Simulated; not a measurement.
# Cs¹²⁺ in [Kr] 4d7: an all-electron calculation

What are the levels of the caesium ion Cs12+, how large are its shells, and how does its energy divide?

Program: a radial shooting solver on a logarithmic mesh, Libxc functionals. Level of theory: scalar-relativistic Kohn-Sham, exchange-only LDA, spin-polarised, spherical densities, finite nucleus; open shells are filled with parallel spins first. These are calculated values, not measurements, unless marked.

## (1) The system

* element: caesium (Z = 55)
* charge: +12
* electrons: 43
* configuration: [Kr] 4d7
* nuclear rms radius: 4.8041 fm

Outer shells as boxes (Hund's rule):

Cs¹²⁺
```
[Kr] core
4d [↑↓][↑↓][↑ ][↑ ][↑ ]
```

In the logs a row gives level, spin channel, occupation and eigenvalue; Etot, Ekin, Encl (electron-nucleus), Eh (Hartree) and Exc are energies, all in hartree; err is the last residual, it the number of iterations.

## (2) The run

Settings of this run:

```text
Z 55
configuration [Kr] 4d7 5s0 5p0
relativity scalar-relativistic
functional lda,
spin polarised
nucleus finite rms 4.8041 fm
c 137.035999084
```

Run with:

```console
$ python run_ks.py task.json out
```

The same process makes all the runs of this session.

The program printed:

```text
1s      1   1.0000       -1322.44870297
2s      1   1.0000        -214.52348177
2p      1   3.0000        -193.41512872
3s      1   1.0000         -50.99244584
3p      1   3.0000         -44.19879855
3d      1   5.0000         -34.22303881
4s      1   1.0000         -15.79191901
4p      1   3.0000         -13.54482905
4d      1   5.0000         -10.23248609
5s      1   0.0000          -7.00821026
5p      1   0.0000          -6.20724495
1s      2   1.0000       -1322.44707123
2s      2   1.0000        -214.47215297
2p      2   3.0000        -193.37373293
3s      2   1.0000         -50.95641765
3p      2   3.0000         -44.16025493
3d      2   5.0000         -34.17347843
4s      2   1.0000         -15.63521503
4p      2   3.0000         -13.38882032
4d      2   2.0000         -10.07989656
5s      2   0.0000          -6.92769287
5p      2   0.0000          -6.13601977
Etot -7729.4675348877745
Ekin 8147.399904533426
Encl -18363.886138203663
Eh 2660.466588340061
Exc -173.44788955759884
err 2.1836722311582322e-10
it 15
```

It took 0.24 s on 1 thread of Arm Neoverse N1, shared host; peak memory 0.23 GiB.

Residual by iteration: 3.4e+01, 2.0e+01, 7.8e-01, 3.9e-01, 3.8e-02, 7.1e-03, 9.4e-04, 6.3e-06, 9.0e-06, 5.7e-06, 7.6e-07, 6.4e-08, 1.9e-08, 2.2e-10, 2.2e-10.

## (3) Orbitals and density

Radial moments (bohr):

```tsv
level	occupation	energy (eV)	<r>	outermost maximum (interpolated)	90 % within	nodes
1s up	1	-35986	0.02613	0.0168	0.0470	0
1s down	1	-35986	0.02613	0.0168	0.0470	0
2s up	1	-5837.5	0.1122	0.0950	0.173	1
2s down	1	-5836.1	0.1122	0.0950	0.173	1
2p up	3	-5263.1	0.09823	0.0762	0.160	0
2p down	3	-5262.0	0.09822	0.0762	0.160	0
3s up	1	-1387.6	0.2990	0.273	0.439	2
3s down	1	-1386.6	0.2989	0.273	0.439	2
3p up	3	-1202.7	0.2967	0.266	0.445	1
3p down	3	-1201.7	0.2966	0.266	0.444	1
3d up	5	-931.26	0.2728	0.220	0.428	0
3d down	5	-929.91	0.2727	0.220	0.427	0
4s up	1	-429.72	0.6774	0.635	0.969	3
4s down	1	-425.46	0.6774	0.635	0.970	3
4p up	3	-368.57	0.7121	0.662	1.03	2
4p down	3	-364.33	0.7125	0.661	1.03	2
4d up	5	-278.44	0.7689	0.695	1.14	1
4d down	2	-274.29	0.7705	0.695	1.14	1
5s up	0	-190.70	1.350	1.32	1.89	4
5s down	0	-188.51	1.359	1.32	1.90	4
5p up	0	-168.91	1.443	1.41	2.02	3
5p down	0	-166.97	1.453	1.42	2.04	3
```

Radial density 4πr²ρ:

```tsv
r (bohr)	4πr²ρ (e/bohr)
0.000913	1.916
0.00136	3.796
0.00203	7.338
0.00305	13.84
0.00456	24.40
0.00680	39.69
0.0101	57.35
0.0151	70.12
0.0228	69.79
0.0339	62.87
0.0506	72.90
0.0755	92.75
0.113	79.22
0.168	68.31
0.253	76.98
0.377	37.47
0.563	27.23
0.839	20.35
1.25	3.275
1.88	0.07140
```

Electron localisation function: r (bohr), ELF and a bar.

```
 0.000913  1.00 ##############################
  0.00136  1.00 ##############################
  0.00203  1.00 ##############################
  0.00305  1.00 ##############################
  0.00456  1.00 ##############################
  0.00680  1.00 ##############################
   0.0101  0.99 ##############################
   0.0151  0.96 #############################
   0.0228  0.77 #######################
   0.0339  0.36 ###########
   0.0506  0.45 #############
   0.0755  0.74 ######################
    0.113  0.55 ################
    0.168  0.37 ###########
    0.253  0.76 #######################
    0.377  0.38 ###########
    0.563  0.51 ###############
    0.839  0.78 #######################
     1.25  0.27 ########
     1.88  0.00
```

Radial Coulomb (F) and exchange (G) integrals, eV:

```tsv
integral	shells	value
F0	4d, 4d	31.802
F2	4d, 4d	16.331
F4	4d, 4d	10.994
F0	4d, 4p	32.955
F2	4d, 4p	17.024
G1	4d, 4p	21.624
G3	4d, 4p	13.591
F0	4d, 4s	33.689
G2	4d, 4s	16.796
F0	4d, 5s	21.510
```

X-ray form factor f at sin θ/λ (1/Å): 0.05: 42.80, 0.15: 41.24, 0.25: 38.44, 0.4: 33.02, 0.6: 26.06, 1: 17.91, 1.5: 12.75.

## (4) Results

```
                        quantity                      value
                    total energy         -7729.4675 hartree
exchange-correlation share of it                     2.24 %
                            −T/E                     1.0541
          highest occupied level        4d down, -274.29 eV
    most extended occupied level  4d down, <r> = 0.770 bohr
 radius at density 0.001 e/bohr³                  1.94 bohr
    maxima of the radial density                          4
         ionisation energy, NIST            289 (theory) eV
```

What this shows: 4 principal shells are occupied and 4 maxima appear in the radial density. −T/E is 1.054: with relativity the kinetic term as defined here no longer equals −E. The top level binds by 274.29 eV, 95 % of the NIST ionisation energy of 289 eV. Open shells are spherical and high-spin; term and fine-structure splittings are not resolved. Spin-orbit splitting is averaged out at the scalar-relativistic level.
